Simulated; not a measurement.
# Ba2HfTiO6: the cell at several levels of theory

Cell and atoms of Ba2HfTiO6 in the tetragonal perovskite B host structure are relaxed in turn with PBE, r2SCAN and PBEsol. This is a trial cell built on a prototype, not taken from a measured structure, and it needn't be the compound's ground state.

Code: an electronic-structure code. PAW datasets, plane waves, zero pressure. Spin-unpolarised throughout. Whether this structure exists isn't addressed.

### Step 1. Starting point

Space group Pmm2 (No. 25), orthorhombic; conventional cell a = 4.072 Å, b = 8.144 Å, c = 4.187 Å, 13.88 Å³ an atom. Ba has 12 O at 2.87–2.98 Å; Hf has 5 O at 1.88–2.04 Å; O has 2 Hf at 2.04 Å and 4 Ba at 2.87–2.98 Å; O has 1 Hf at 2.04 Å and 1 Ti at 2.04 Å and 4 Ba at 2.87–2.98 Å; O has 1 Hf at 1.88 Å.

Structure file:

```cif
data_structure
_symmetry_space_group_name_H-M 'Pmm2'
_symmetry_Int_Tables_number 25
_cell_length_a 4.0720
_cell_length_b 8.1440
_cell_length_c 4.1866
_cell_angle_alpha 90.000
_cell_angle_beta 90.000
_cell_angle_gamma 90.000
_cell_volume 138.84
loop_
_atom_site_label
_atom_site_type_symbol
_atom_site_symmetry_multiplicity
_atom_site_Wyckoff_symbol
_atom_site_fract_x
_atom_site_fract_y
_atom_site_fract_z
_atom_site_occupancy
Ba1 Ba 2 h 0.50000 0.25000 0.41746 1
Hf1 Hf 1 a 0.00000 0.00000 0.89996 1
O1 O 1 c 0.50000 0.00000 0.93578 1
O2 O 2 g 0.00000 0.25000 0.93578 1
O3 O 1 a 0.00000 0.00000 0.45103 1
Ti1 Ti 1 b 0.00000 0.50000 0.89996 1
O4 O 1 d 0.50000 0.50000 0.93578 1
O5 O 1 b 0.00000 0.50000 0.45103 1
```

### Step 2. PBE: cell and atoms

Input file input.yaml:

```yaml
crystal:
  lattice:
    - [4.0720006, 0.0, 0.0]
    - [0.0, 8.14400121, 0.0]
    - [0.0, 0.0, 4.18657334]
  atoms:
    - { symbol: Ba, position: [0.5, 0.25, 0.41745854] }
    - { symbol: Hf, position: [0.0, 0.0, 0.8999573] }
    - { symbol: O, position: [0.5, 0.0, 0.93577946] }
    - { symbol: O, position: [0.0, 0.25, 0.93577946] }
    - { symbol: O, position: [0.0, 0.0, 0.45102825] }
    - { symbol: Ba, position: [0.5, 0.75, 0.41745854] }
    - { symbol: Ti, position: [0.0, 0.5, 0.8999573] }
    - { symbol: O, position: [0.5, 0.5, 0.93577946] }
    - { symbol: O, position: [0.0, 0.75, 0.93577946] }
    - { symbol: O, position: [0.0, 0.5, 0.45102825] }
kpoints:
  mp_grid: { grid: [6, 4, 6] }
hamiltonian:
  xc: pbe
scf:
  occupations: { method: fermi_dirac, width: 0.02 }
relax:
  f_tol: 0.005
  cell: {}
```

On the command line:

```bash
dft run input.yaml --threads 4 --pin off --max-ram 6451MiB --backend cpu --events-out ev --progress --plain --runs-dir out
```

What it wrote:

```text
Warning: RAYON_NUM_THREADS=4 ignored (pool sized by the plan → 4); use --threads N
Engine: dft, x86_64-unknown-linux-gnu
Pseudopotentials: kind: paw
Pseudopotential: Ba, paw, valence charge 10, recommended cutoff 420 eV (normal), Ba.paw
Pseudopotential: Hf, paw, valence charge 26, recommended cutoff 420 eV (normal), Hf.paw
Pseudopotential: O, paw, valence charge 6, recommended cutoff 420 eV (normal), O.paw
Pseudopotential: Ti, paw, valence charge 12, recommended cutoff 420 eV (normal), Ti.paw
Functional definition: PBE
  parameter kappa = 0.804
  parameter beta = 0.06672455060314922
  exchange = pbe_x(kappa = kappa, mu = beta*pi^2/3)
  correlation = pbe_c(beta = beta)
Crystal: 10 atoms, lattice volume = 138.837 Å³
Basis set: ecut = 420 eV, 2715 PW (Γ), exchange–correlation on 60×120×60 points (8 copies of the dense FFT grid, shifted against one another)
Bands: 57, of which v1, the nominal top of the filled ones, is band 47 counted from 1 (46 counted from 0)
Symmetry: 4 space group operations
Space group: Pmm2 (ITA 25), of the structure as read, at distance tolerance 5.2e-5 Å
k-points: 48 of 144 (time reversal used)
Non-local potential: Ba, projectors of the file, l = 0: 3, l = 1: 2, l = 2: 2, l = 3: 2
Non-local potential: Hf, projectors of the file, l = 0: 3, l = 1: 2, l = 2: 2, l = 3: 3
Non-local potential: O, projectors of the file, l = 0: 2, l = 1: 2, l = 2: 1
Non-local potential: Ti, projectors of the file, l = 0: 3, l = 1: 2, l = 2: 3, l = 3: 1
PAW form: soft (Blöchl's): semilocal exchange-correlation on the pseudo side does not see the compensation charge
PAW one-centre angular grid: Ba, 194 points (default); XC on 64 Gauss nodes
PAW one-centre angular grid: Hf, 590 points (default); XC on 64 Gauss nodes
PAW one-centre angular grid: O, 110 points (default); XC on 64 Gauss nodes
PAW one-centre angular grid: Ti, 590 points (default); XC on 64 Gauss nodes
Initial density: superposition of atomic densities (neutral atoms: chi_scale 0, normalization atom), corrected by the library's trained network
Initial wavefunctions: pseudopotential atomic-orbital guess
Functional: x = pbe(κ = 0.804, μ = 0.2195149727645171), c = pbe(β = 0.06672455060314922)
SCF iter   1: F=—  HF=-33541.539603 eV  |F-HF|=—  |Δ(HF+E_count)|=         —  Δρ=1.89e-3  dr2=9.55e-3  ethr=1.77e-3  ⟨swp⟩=7.3  Hψ=10785  notcnv=0  defer=6
preconditioner: auto → Resta (q_TF=auto, 2.557 Å⁻¹)  ε∞=4.9  [insulator: Δε(μ)=2.237 eV  Ē_g=14.562 eV  σ=0.020 eV  W_gap=1.00  n_scr=38 (ndim 8)  ℏωp=28.9 eV  f_vac=0.002  D(μ)=0.00/eV (n_scr^D=0)  ε∞_Penn≈4.9]
SCF iter   2: F=—  HF=-33541.538540 eV  |F-HF|=—  |Δ(HF+E_count)|=   1.06e-3  Δρ=1.05e-3  dr2=3.72e-3  ethr=1.02e-5  ⟨swp⟩=2.1  Hψ=5642  notcnv=0  defer=268
SCF iter   3: F=—  HF=-33541.538376 eV  |F-HF|=—  |Δ(HF+E_count)|=   1.64e-4  Δρ=3.98e-4  dr2=3.77e-4  ethr=3.96e-6  ⟨swp⟩=2.0  Hψ=4017  notcnv=0  defer=268
SCF iter   4: F=—  HF=-33541.537985 eV  |F-HF|=—  |Δ(HF+E_count)|=   3.90e-4  Δρ=2.01e-4  dr2=6.86e-5  ethr=4.02e-7  ⟨swp⟩=2.9  Hψ=4998  notcnv=0  defer=268
SCF iter   5: F=—  HF=-33541.537793 eV  |F-HF|=—  |Δ(HF+E_count)|=   1.92e-4  Δρ=8.60e-5  dr2=7.87e-6  ethr=7.30e-8  ⟨swp⟩=2.0  Hψ=4620  notcnv=0  defer=268
SCF iter   6: F=—  HF=-33541.537793 eV  |F-HF|=—  |Δ(HF+E_count)|=   1.96e-7  Δρ=2.85e-5  dr2=1.09e-6  ethr=8.37e-9  ⟨swp⟩=2.0  Hψ=4282  notcnv=0  defer=268
SCF iter   7: F=-33541.537793 eV  HF=-33541.537793 eV  |F-HF|=1.59e-8  |Δ(HF+E_count)|=   2.06e-7  Δρ=7.00e-6  dr2=7.19e-8  ethr=1.06e-10  ⟨swp⟩=4.4  Hψ=12103  notcnv=0
SCF 1 converged in 7 iterations: F = -33541.537793 eV  dr2 = 7.19e-8
relax step   1: F+E_penalty+E_count = -33541.53779308 eV  Δ(F+E_penalty+E_count) = +0.000e0 eV  max|allowed force component| = 2.851e0 eV/Å  Δτ_max = 0.0000 Å  P = +4.162 GPa  Ω = 138.837 Å³  (7 SCF iters, dr2 threshold 1.00e-7 eV, accepted)
Crystal: 10 atoms, lattice volume = 142.279 Å³
Basis set: ecut = 420 eV, 2757 PW (Γ), exchange–correlation on 60×120×60 points (8 copies of the dense FFT grid, shifted against one another)
Initial density: handed on by an earlier stage of this run
Initial wavefunctions: those handed on with the density
iter 1 solved again at ethr=1.48e-3 eV; its pass at ethr=3.10e-3 eV (dr2=1.39e0 eV) is discarded
SCF iter   1: F=—  HF=-33541.974437 eV  |F-HF|=—  |Δ(HF+E_count)|=         —  Δρ=1.82e-2  dr2=1.44e0  ethr=1.48e-3  ⟨swp⟩=1.5  Hψ=12734  notcnv=0
preconditioner: auto → Resta (q_TF=auto, 2.546 Å⁻¹)  ε∞=5.7  [insulator: Δε(μ)=0.259 eV  Ē_g=12.677 eV  σ=0.020 eV  W_gap=1.00  n_scr=38 (ndim 8)  ℏωp=27.5 eV  f_vac=0.006  D(μ)=0.01/eV (n_scr^D=0)  ε∞_Penn≈5.7]
SCF iter   2: F=—  HF=-33541.784483 eV  |F-HF|=—  |Δ(HF+E_count)|=   1.90e-1  Δρ=8.45e-3  dr2=4.52e-1  ethr=1.48e-3  ⟨swp⟩=3.1  Hψ=3533  notcnv=0  defer=10
SCF iter   3: F=—  HF=-33541.699077 eV  |F-HF|=—  |Δ(HF+E_count)|=   8.54e-2  Δρ=2.52e-3  dr2=2.49e-2  ethr=4.81e-4  ⟨swp⟩=2.6  Hψ=4693  notcnv=0  defer=268
SCF iter   4: F=—  HF=-33541.692056 eV  |F-HF|=—  |Δ(HF+E_count)|=   7.02e-3  Δρ=1.52e-3  dr2=5.78e-3  ethr=2.65e-5  ⟨swp⟩=2.6  Hψ=5159  notcnv=0  defer=271
SCF iter   5: F=—  HF=-33541.690013 eV  |F-HF|=—  |Δ(HF+E_count)|=   2.04e-3  Δρ=6.69e-4  dr2=7.48e-4  ethr=6.15e-6  ⟨swp⟩=2.0  Hψ=4823  notcnv=0  defer=271
SCF iter   6: F=—  HF=-33541.689634 eV  |F-HF|=—  |Δ(HF+E_count)|=   3.78e-4  Δρ=2.14e-4  dr2=6.27e-5  ethr=7.96e-7  ⟨swp⟩=2.0  Hψ=4866  notcnv=0  defer=271
SCF iter   7: F=—  HF=-33541.689657 eV  |F-HF|=—  |Δ(HF+E_count)|=   2.21e-5  Δρ=8.28e-5  dr2=8.80e-6  ethr=6.67e-8  ⟨swp⟩=2.8  Hψ=4773  notcnv=0  defer=271
SCF iter   8: F=-33541.689661 eV  HF=-33541.689661 eV  |F-HF|=7.52e-8  |Δ(HF+E_count)|=   4.30e-6  Δρ=1.72e-5  dr2=6.17e-7  ethr=1.06e-9  ⟨swp⟩=4.0  Hψ=11946  notcnv=0
SCF 2 converged in 8 iterations: F = -33541.689661 eV  dr2 = 6.17e-7
relax step   2: F+E_penalty+E_count = -33541.68966099 eV  Δ(F+E_penalty+E_count) = -1.519e-1 eV  max|allowed force component| = 1.365e0 eV/Å  Δτ_max = 0.1950 Å  P = -0.301 GPa  Ω = 142.279 Å³  energy of the carried Pulay correction = -1.103e-2 eV  (8 SCF iters, dr2 threshold 1.00e-6 eV, accepted)
Crystal: 10 atoms, lattice volume = 139.252 Å³
Basis set: ecut = 420 eV, 2713 PW (Γ), exchange–correlation on 60×120×60 points (8 copies of the dense FFT grid, shifted against one another)
iter 1 solved again at ethr=1.49e-4 eV; its pass at ethr=3.10e-3 eV (dr2=1.40e-1 eV) is discarded
SCF iter   1: F=—  HF=-33541.853803 eV  |F-HF|=—  |Δ(HF+E_count)|=         —  Δρ=8.37e-3  dr2=1.45e-1  ethr=1.49e-4  ⟨swp⟩=2.7  Hψ=15244  notcnv=0
preconditioner: auto → Resta (q_TF=auto, 2.555 Å⁻¹)  ε∞=5.3  [insulator: Δε(μ)=2.608 eV  Ē_g=13.357 eV  σ=0.020 eV  W_gap=1.00  n_scr=38 (ndim 8)  ℏωp=27.8 eV  f_vac=0.002  D(μ)=0.00/eV (n_scr^D=0)  ε∞_Penn≈5.3]
SCF iter   2: F=—  HF=-33541.827060 eV  |F-HF|=—  |Δ(HF+E_count)|=   2.67e-2  Δρ=4.26e-3  dr2=4.37e-2  ethr=1.49e-4  ⟨swp⟩=3.2  Hψ=4441  notcnv=0
SCF iter   3: F=—  HF=-33541.817094 eV  |F-HF|=—  |Δ(HF+E_count)|=   9.97e-3  Δρ=7.88e-4  dr2=9.70e-4  ethr=4.65e-5  ⟨swp⟩=4.1  Hψ=5588  notcnv=0  defer=1
SCF iter   4: F=—  HF=-33541.816676 eV  |F-HF|=—  |Δ(HF+E_count)|=   4.18e-4  Δρ=3.24e-4  dr2=1.81e-4  ethr=1.03e-6  ⟨swp⟩=2.1  Hψ=5033  notcnv=0  defer=4
SCF iter   5: F=—  HF=-33541.816660 eV  |F-HF|=—  |Δ(HF+E_count)|=   1.54e-5  Δρ=1.34e-4  dr2=3.57e-5  ethr=1.93e-7  ⟨swp⟩=3.0  Hψ=5135  notcnv=0  defer=4
SCF iter   6: F=—  HF=-33541.816630 eV  |F-HF|=—  |Δ(HF+E_count)|=   3.00e-5  Δρ=6.18e-5  dr2=6.87e-6  ethr=3.80e-8  ⟨swp⟩=2.8  Hψ=5065  notcnv=0  defer=4
SCF iter   7: F=-33541.816634 eV  HF=-33541.816634 eV  |F-HF|=5.18e-9  |Δ(HF+E_count)|=   3.18e-6  Δρ=2.05e-5  dr2=5.31e-7  ethr=1.06e-9  ⟨swp⟩=4.4  Hψ=13044  notcnv=0
SCF 3 converged in 7 iterations: F = -33541.816634 eV  dr2 = 5.31e-7
relax step   3: F+E_penalty+E_count = -33541.81663358 eV  Δ(F+E_penalty+E_count) = -1.270e-1 eV  max|allowed force component| = 1.568e0 eV/Å  Δτ_max = 0.1007 Å  P = +3.131 GPa  Ω = 139.252 Å³  energy of the carried Pulay correction = -1.344e-3 eV  (7 SCF iters, dr2 threshold 1.00e-6 eV, accepted)
[... from here on, the SCF cycles and remarks between the steps are left out ...]
relax step   4: F+E_penalty+E_count = -33541.92718187 eV  Δ(F+E_penalty+E_count) = -1.105e-1 eV  max|allowed force component| = 7.465e-1 eV/Å  Δτ_max = 0.0463 Å  P = +0.008 GPa  Ω = 141.375 Å³  energy of the carried Pulay correction = -8.158e-3 eV  (7 SCF iters, dr2 threshold 1.00e-6 eV, accepted)
relax step   5: F+E_penalty+E_count = -33541.95232933 eV  Δ(F+E_penalty+E_count) = -2.515e-2 eV  max|allowed force component| = 4.559e-1 eV/Å  Δτ_max = 0.0578 Å  P = -0.351 GPa  Ω = 141.613 Å³  energy of the carried Pulay correction = -8.916e-3 eV  (6 SCF iters, dr2 threshold 1.00e-6 eV, accepted)
relax step   6: F+E_penalty+E_count = -33541.96053368 eV  Δ(F+E_penalty+E_count) = -8.204e-3 eV  max|allowed force component| = 3.091e-1 eV/Å  Δτ_max = 0.0504 Å  P = -0.042 GPa  Ω = 141.240 Å³  energy of the carried Pulay correction = -7.728e-3 eV  (6 SCF iters, dr2 threshold 1.00e-6 eV, accepted)
relax step   7: F+E_penalty+E_count = -33541.97105325 eV  Δ(F+E_penalty+E_count) = -1.052e-2 eV  max|allowed force component| = 3.320e-2 eV/Å  Δτ_max = 0.0295 Å  P = +0.030 GPa  Ω = 141.215 Å³  energy of the carried Pulay correction = -7.648e-3 eV  (6 SCF iters, dr2 threshold 1.00e-6 eV, accepted)
relax step   8: F+E_penalty+E_count = -33541.97127737 eV  Δ(F+E_penalty+E_count) = -2.241e-4 eV  max|allowed force component| = 2.458e-2 eV/Å  Δτ_max = 0.0079 Å  P = +0.029 GPa  Ω = 141.219 Å³  energy of the carried Pulay correction = -7.661e-3 eV  (6 SCF iters, dr2 threshold 6.89e-8 eV, accepted)
relax step   9: F+E_penalty+E_count = -33541.97132148 eV  Δ(F+E_penalty+E_count) = -4.411e-5 eV  max|allowed force component| = 3.425e-2 eV/Å  Δτ_max = 0.0075 Å  P = -0.008 GPa  Ω = 141.205 Å³  energy of the carried Pulay correction = -7.616e-3 eV  (6 SCF iters, dr2 threshold 3.78e-8 eV, rejected (line search))
relax step  10: F+E_penalty+E_count = -33541.97128991 eV  Δ(F+E_penalty+E_count) = -1.254e-5 eV  max|allowed force component| = 5.469e-3 eV/Å  Δτ_max = 0.0036 Å  P = -0.015 GPa  Ω = 141.235 Å³  energy of the carried Pulay correction = -7.712e-3 eV  (8 SCF iters, accepted)
relax step  11: F+E_penalty+E_count = -33541.97135290 eV  Δ(F+E_penalty+E_count) = -6.299e-5 eV  max|allowed force component| = 2.395e-3 eV/Å  Δτ_max = 0.0020 Å  P = +0.004 GPa  Ω = 141.217 Å³  energy of the carried Pulay correction = -7.657e-3 eV  (6 SCF iters, dr2 threshold 1.87e-9 eV, accepted)
relax step  12: F+E_penalty+E_count = -33541.97995841 eV  Δ(F+E_penalty+E_count) = -8.606e-3 eV  max|allowed force component| = 2.349e-3 eV/Å  Δτ_max = 0.0000 Å  P = +0.124 GPa  Ω = 141.217 Å³  stress off target by 1.78e-1 GPa  SCF on the basis re-selected at this cell (its energy is not comparable with the rows above)  (6 SCF iters)
relax step  13: F+E_penalty+E_count = -33541.97925204 eV  Δ(F+E_penalty+E_count) = +7.064e-4 eV  max|allowed force component| = 7.452e-3 eV/Å  Δτ_max = 0.0008 Å  P = -0.098 GPa  Ω = 141.435 Å³  energy of the carried Pulay correction = -7.165e-4 eV  (6 SCF iters, dr2 threshold 7.94e-8 eV, accepted)
relax step  14: F+E_penalty+E_count = -33541.97961895 eV  Δ(F+E_penalty+E_count) = -3.669e-4 eV  max|allowed force component| = 1.955e-3 eV/Å  Δτ_max = 0.0008 Å  P = +0.001 GPa  Ω = 141.338 Å³  energy of the carried Pulay correction = -3.955e-4 eV  (6 SCF iters, dr2 threshold 6.00e-8 eV, accepted)
iter 1 solved again at ethr=9.53e-8 eV; its pass at ethr=3.10e-3 eV (dr2=8.96e-5 eV) is discarded
SCF iter   1: F=—  HF=-33541.980303 eV  |F-HF|=—  |Δ(HF+E_count)|=         —  Δρ=2.39e-5  dr2=8.47e-8  ethr=9.53e-8  ⟨swp⟩=3.7  Hψ=19331  notcnv=0
preconditioner: auto → Resta (q_TF=auto, 2.549 Å⁻¹)  ε∞=5.4  [insulator: Δε(μ)=2.457 eV  Ē_g=13.183 eV  σ=0.020 eV  W_gap=1.00  n_scr=38 (ndim 8)  ℏωp=27.6 eV  f_vac=0.002  D(μ)=0.00/eV (n_scr^D=0)  ε∞_Penn≈5.4]
SCF iter   2: F=—  HF=-33541.980009 eV  |F-HF|=—  |Δ(HF+E_count)|=   2.94e-4  Δρ=1.19e-5  dr2=2.20e-8  ethr=9.02e-11  ⟨swp⟩=3.2  Hψ=7120  notcnv=0
SCF iter   3: F=—  HF=-33541.980010 eV  |F-HF|=—  |Δ(HF+E_count)|=   7.95e-7  Δρ=7.91e-6  dr2=8.19e-9  ethr=2.34e-11  ⟨swp⟩=2.0  Hψ=3678  notcnv=0
SCF iter   4: F=—  HF=-33541.980011 eV  |F-HF|=—  |Δ(HF+E_count)|=   6.37e-7  Δρ=1.18e-6  dr2=5.52e-10  ethr=8.71e-12  ⟨swp⟩=2.0  Hψ=4985  notcnv=0
iter 5 did not close the SCF: its close was put off for the readings that it lacked (scf_convergence_deferred on its scf_iter line)
SCF iter   5: F=-33541.980011 eV  HF=-33541.980011 eV  |F-HF|=5.82e-11  |Δ(HF+E_count)|=   9.09e-9  Δρ=1.91e-7  dr2=4.81e-11  ethr=1.00e-12  ⟨swp⟩=2.4  Hψ=4838  notcnv=0
SCF iter   6: F=-33541.980011 eV  HF=-33541.980011 eV  |F-HF|=1.46e-11  |Δ(HF+E_count)|=  4.37e-11  Δρ=7.77e-8  dr2=1.19e-11  ethr=1.00e-12  ⟨swp⟩=3.8  Hψ=10043  notcnv=0
SCF 15 converged in 6 iterations: F = -33541.980011 eV  dr2 = 1.19e-11
relax step  15: F+E_penalty+E_count = -33541.98001074 eV  Δ(F+E_penalty+E_count) = -3.918e-4 eV  max|allowed force component| = 1.990e-3 eV/Å  Δτ_max = 0.0000 Å  P = +0.003 GPa  Ω = 141.338 Å³  stress off target by 6.78e-3 GPa  SCF on the basis re-selected at this cell (its energy is not comparable with the rows above)  (6 SCF iters)
basis re-selected at this cell: Δ(F+E_penalty+E_count) = -3.918e-4 eV, ΔP = +0.002 GPa vs the last step (what re-selecting the basis moved, of the pressure what is left beyond the Pulay correction that the steps carried, after the strain that the cell walked since its last selection, with what the two solves' SCF thresholds leave and, on support functions, any second-order correction that the steps lacked; it is no measure of the basis error at this ecutwfc). This SCF's stress stands 6.78e-3 GPa from its target on what of the cell is left free (relax.cell.stress_tol is 5.00e-2 GPa) and its largest allowed force component is 1.99e-3 eV/Å (relax.f_tol is 5.00e-3 eV/Å): within both
SCF converged after 6 iterations
Free energy (F): -33541.980011 eV
Harris-Foulkes:  -33541.980011 eV  (|F-HF|=1.46e-11)
Internal energy: -33541.980011 eV  (E = F + TS)
E sigma→0 (E₀):  -33541.980011 eV
Fermi energy:    11.867145 eV
--- Per-component energies (eV) ---
  E_band       = -234.606953
  E_kinetic    = 2084.466087
  E_local      = -10671.427652  (includes V_loc(G=0)·N_el)
  E_nonlocal   = -838.325925
  E_hartree    = 4725.640392
  E_xc         = -1182.609933
  E_vxc        = -1232.500788  (∫ρ·V_xc dr)
  E_paw        = -19372.007334  (= ΣΔE_a)
  E_vpaw       = 971.885728  (= ΣTr[D̂ρ^β])
  E_aug_tail   = 0.014847  (compensation charges beyond the density's cutoff)
  E_ewald      = -8287.730492
  E_smearing   = -0.000000  (= −TS)
  E_closure    = 0.000000  (closes the sum)
  Σ components = -33541.980011   (vs F -33541.980011, Δ=0.00e0)
--- Forces (eV/Å), atoms counted from 1 ---
  atom   1  Ba    -0.00000000     0.00199003    -0.00078812
  atom   2  Hf     0.00000000     0.00000000     0.00026046
  atom   3  O      0.00000000     0.00000000    -0.00057918
  atom   4  O      0.00000000    -0.00109709    -0.00026840
  atom   5  O     -0.00000000    -0.00000000     0.00126586
  atom   6  Ba     0.00000000    -0.00199003    -0.00078812
  atom   7  Ti     0.00000000     0.00000000     0.00014561
  atom   8  O     -0.00000000    -0.00000000    -0.00070110
  atom   9  O     -0.00000000     0.00109709    -0.00026840
  atom  10  O      0.00000000     0.00000000     0.00173181
  max |Σ_I F_I| component: 1.04e-5 eV/Å
--- Stress (GPa, compression-positive) ---
        0.000710       0.000000       0.000000
        0.000000       0.006781       0.000000
        0.000000       0.000000       0.000346
  P = ⅓ Tr σ = 0.0026 GPa (0.026 kbar)
--- Relaxed structure (13 steps of the walk, 12 accepted, 2 SCFs on fresh bases) ---
  F+E_penalty+E_count = -33541.98001074 eV   max|allowed force component| = 1.990e-3 eV/Å   (the final SCF, on the basis selected at the relaxed cell)
  cell:  # Å, volume = 141.3377 Å³
    - [4.126956266392903, -3.4313382981832102e-18, 9.796169506387645e-83]
    - [-6.862676604793088e-18, 8.157716868279676, -1.8780272196245515e-32]
    - [1.007180158312439e-82, -9.654343714757959e-33, 4.198164987687855]
  atoms:
    - { symbol: Ba, position: [0.49999999999999994, 0.25837478753237497, 0.4153825112502523] }
    - { symbol: Hf, position: [-7.663872940832023e-33, -8.520251563060718e-20, 0.9255312819174814] }
    - { symbol: O, position: [0.49999999999999994, -8.520251563060739e-20, 0.9303294090510184] }
    - { symbol: O, position: [-1.1244483902985866e-18, 0.2601281306906558, 0.9402520075769325] }
    - { symbol: O, position: [-7.666828996917186e-33, -8.520251563060784e-20, 0.4299668737496826] }
    - { symbol: Ba, position: [0.49999999999999994, 0.7416252124676249, 0.4153825112502523] }
    - { symbol: Ti, position: [4.718528363748728e-33, 0.5, 0.8908610088435581] }
    - { symbol: O, position: [0.49999999999999994, 0.5, 0.9332139974670026] }
    - { symbol: O, position: [1.1244483902985866e-18, 0.7398718693093443, 0.9402520075769325] }
    - { symbol: O, position: [4.4296388720906425e-33, 0.5, 0.45883441131688685] }
```

It took 1.9 min on 4 threads of AMD EPYC 7R43 (Zen 3), shared host; peak memory 0.73 GiB.

Ionic steps:

```tsv
step	energy change (meV/atom)	largest force (eV/Å)	pressure (GPa)	volume (Å³/atom)
1	0.0	2.8511	4.16	13.884
2	-15.2	1.3647	-0.30	14.228
3	-27.9	1.5680	3.13	13.925
4	-38.9	0.7465	0.01	14.137
5	-41.5	0.4559	-0.35	14.161
6	-42.3	0.3091	-0.04	14.124
7	-43.3	0.0332	0.03	14.121
8	-43.3	0.0246	0.03	14.122
9*	-43.4	0.0343	-0.01	14.120
10	-43.3	0.0055	-0.02	14.123
11	-43.4	0.0024	0.00	14.122
12	-44.2	0.0023	0.12	14.122
13	-44.1	0.0075	-0.10	14.144
14	-44.2	0.0020	0.00	14.134
15	-44.2	0.0020	0.00	14.134
```

A star marks a trial step that the optimiser took back.

Step 12 solves the same cell on a plane-wave basis chosen anew, so the energy can jump there without a move.

The table lists every geometry solved, with passes on a fresh basis, whose energies don't compare exactly with the rows above.

```
                       before   after   change
                a (Å)   4.072   4.127  +1.35 %
                b (Å)   8.144   8.158  +0.17 %
                c (Å)   4.187   4.198  +0.28 %
     volume (Å³/atom)  13.884  14.134  +1.80 %
shortest distance (Å)   1.879   1.814  -3.50 %
          space group    Pmm2    Pmm2     same
```

[end of part 1 of 3]
